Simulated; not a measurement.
# A Zn vacancy in chalcopyrite ZnSiAs2, 63 atoms, charge −2, part 2 of 2

PAW. Earlier steps stand in the parts before.

### 5 Single point with HSE06

in.yaml reads:

```yaml
crystal:
  lattice:
    - [11.171326, -0.000742, -0.000198]
    - [-0.000742, 11.171326, -0.000198]
    - [-0.000193, -0.000193, 10.915712]
  atoms:
    - { symbol: Zn, position: [0.998265, 0.999645, 0.998975] }
    - { symbol: Zn, position: [0.999284, 0.506551, 0.001576] }
    - { symbol: Zn, position: [0.443308, 0.122876, 0.127751] }
    - { symbol: Zn, position: [0.498005, 0.494731, 0.005513] }
    - { symbol: Zn, position: [0.999402, 0.248876, 0.252298] }
    - { symbol: Zn, position: [0.002193, 0.740691, 0.249868] }
    - { symbol: Zn, position: [0.498607, 0.754526, 0.246019] }
    - { symbol: Zn, position: [0.260088, 0.000948, 0.759163] }
    - { symbol: Zn, position: [0.253044, 0.501218, 0.750988] }
    - { symbol: Zn, position: [0.738663, 0.995670, 0.760270] }
    - { symbol: Zn, position: [0.752983, 0.497869, 0.748606] }
    - { symbol: Zn, position: [0.258444, 0.250188, 0.492966] }
    - { symbol: Zn, position: [0.252351, 0.750111, 0.502743] }
    - { symbol: Zn, position: [0.737367, 0.254382, 0.490357] }
    - { symbol: Zn, position: [0.752071, 0.749587, 0.501647] }
    - { symbol: Si, position: [0.000543, 0.000560, 0.506444] }
    - { symbol: Si, position: [0.000715, 0.499413, 0.498745] }
    - { symbol: Si, position: [0.500079, 0.001140, 0.495160] }
    - { symbol: Si, position: [0.507866, 0.496549, 0.493455] }
    - { symbol: Si, position: [0.240694, 0.995175, 0.255625] }
    - { symbol: Si, position: [0.258042, 0.496304, 0.248853] }
    - { symbol: Si, position: [0.759522, 0.997165, 0.249871] }
    - { symbol: Si, position: [0.743760, 0.494433, 0.251976] }
    - { symbol: Si, position: [0.243101, 0.257379, 0.995839] }
    - { symbol: Si, position: [0.258102, 0.755074, 0.001530] }
    - { symbol: Si, position: [0.758878, 0.252062, 0.998369] }
    - { symbol: Si, position: [0.745893, 0.754513, 0.997060] }
    - { symbol: Si, position: [0.002868, 0.249516, 0.742339] }
    - { symbol: Si, position: [0.001050, 0.751379, 0.750523] }
    - { symbol: Si, position: [0.499534, 0.250339, 0.753603] }
    - { symbol: Si, position: [0.509913, 0.754037, 0.755328] }
    - { symbol: As, position: [0.127057, 0.125196, 0.124240] }
    - { symbol: As, position: [0.139631, 0.623956, 0.123969] }
    - { symbol: As, position: [0.653888, 0.120918, 0.120807] }
    - { symbol: As, position: [0.630622, 0.625070, 0.124437] }
    - { symbol: As, position: [0.130323, 0.123325, 0.624459] }
    - { symbol: As, position: [0.119350, 0.624244, 0.625130] }
    - { symbol: As, position: [0.617881, 0.124773, 0.625152] }
    - { symbol: As, position: [0.621274, 0.623095, 0.624490] }
    - { symbol: As, position: [0.374143, 0.359672, 0.129559] }
    - { symbol: As, position: [0.371787, 0.890133, 0.124756] }
    - { symbol: As, position: [0.873246, 0.378591, 0.126396] }
    - { symbol: As, position: [0.875173, 0.867660, 0.125055] }
    - { symbol: As, position: [0.379902, 0.119080, 0.358033] }
    - { symbol: As, position: [0.377484, 0.620344, 0.375321] }
    - { symbol: As, position: [0.875288, 0.119302, 0.380161] }
    - { symbol: As, position: [0.872352, 0.615341, 0.373787] }
    - { symbol: As, position: [0.127656, 0.380898, 0.373849] }
    - { symbol: As, position: [0.117825, 0.875187, 0.380610] }
    - { symbol: As, position: [0.605359, 0.365698, 0.352063] }
    - { symbol: As, position: [0.628342, 0.880187, 0.373475] }
    - { symbol: As, position: [0.118042, 0.374709, 0.870341] }
    - { symbol: As, position: [0.127484, 0.869459, 0.875793] }
    - { symbol: As, position: [0.627430, 0.369661, 0.876430] }
    - { symbol: As, position: [0.608575, 0.882216, 0.896841] }
    - { symbol: As, position: [0.383475, 0.376461, 0.623768] }
    - { symbol: As, position: [0.384698, 0.874993, 0.626731] }
    - { symbol: As, position: [0.878512, 0.371009, 0.617669] }
    - { symbol: As, position: [0.877341, 0.877453, 0.631181] }
    - { symbol: As, position: [0.380860, 0.133247, 0.892047] }
    - { symbol: As, position: [0.379343, 0.631399, 0.875617] }
    - { symbol: As, position: [0.877309, 0.130570, 0.868320] }
    - { symbol: As, position: [0.873545, 0.633043, 0.874372] }
  symmetry: { detect: false }
kpoints:
  mp_grid: { grid: [1, 1, 1], shift: [0.25, 0.25, 0.25] }
hamiltonian:
  xc: hse06
total_charge: -2
scf:
  occupations: { method: fermi_dirac, width: 0.01 }
output:
  forces: true
  eigenvalues: true
  populations: true
  charged_corrections: { epsilon: 12 }
  eigenstates: { kpoints: [[0.25, 0.25, 0.25]], e_range: [-6.0, 6.0], localisation: true }
```

Launch:

```sh
dft run in.yaml --threads 8 --pin off --max-ram 118750MiB --runs-dir r --events-out ev --progress --plain --backend cuda --devices 0, --max-vram 170GiB
```

From the report of the run (the log itself wasn't saved):

| item | value |
| --- | --- |
| plane waves | 26601 |
| k points | 1 |
| bands | 436 |
| electrons | 726 |
| SCF iterations | 25 |
| outer exchange loops | 2 |
| free energy (eV) | -215395.0421 |
| E at zero smearing (eV) | -215395.0421 |
| Fermi energy (eV) | 8.318 |
| largest force (eV/Å) | 0.297 on atom 59 |
| monopole term (eV) | 0.614 |

Run time: 31 s. Hardware: 1 × NVIDIA GB200 with 8 threads of Arm Neoverse-V2, shared host; peak host memory 4.7 GiB.

At the single k point (¼, ¼, ¼) the filled levels end at 7.375 eV and the empty ones begin at 9.261 eV, a spacing of 1.89 eV.

Frontier states and how far they spread:

```
level (eV)  spin  filling  atoms sharing it  main element  its share  largest atom
     -0.34  both     2.00              36.7            As       0.70             –
     -0.24  both     2.00              42.9            As       0.71             –
     -0.09  both     2.00              39.5            As       0.71             –
      0.00  both     2.00               6.9            As       0.75   As34 (0.36)
      1.89  both     0.00              30.3            As       0.45    Zn3 (0.12)
      2.23  both     0.00              48.3            As       0.43             –
      2.25  both     0.00              56.3            As       0.45             –
      2.30  both     0.00              49.5            As       0.47             –
```

### 6 Results

What follows sums up all 2 parts.

```
                   level         time  top filled to lowest empty (eV)
      PBEsol, relaxation  3.9 s (GPU)                             1.45
                   HSE06   31 s (GPU)                             2.24
HSE06, at the band's top   31 s (GPU)                             1.89
```

| quantity | value |
| --- | --- |
| relaxation | 4 recorded steps, 1.05 eV gained |
| largest shift | 0.33 Å (As50) |
| barrier forwards, backwards | 1.19, 1.19 eV |
| jump | Zn by 3.58 Å |
| band iterations | 9 |
| top less start by HSE06 | 1.29 eV |

Relaxation gains 1.05 eV, with shifts up to 0.33 Å (As50). The PBEsol barrier is 1.19 eV forwards and 1.19 eV back, about 46 times kT at 300 K, without charge corrections. The cell's size and k points aren't converged for it. The program's check left the order of the top open. On the same two geometries HSE06 gives 1.29 eV. At the same k points, PBEsol gives a spacing 0.79 eV smaller than the 2.24 eV of HSE06. In a defect cell this spacing can involve defect levels, so it need not be the gap. No spin–orbit coupling is included; with elements this heavy it would shift the edges.
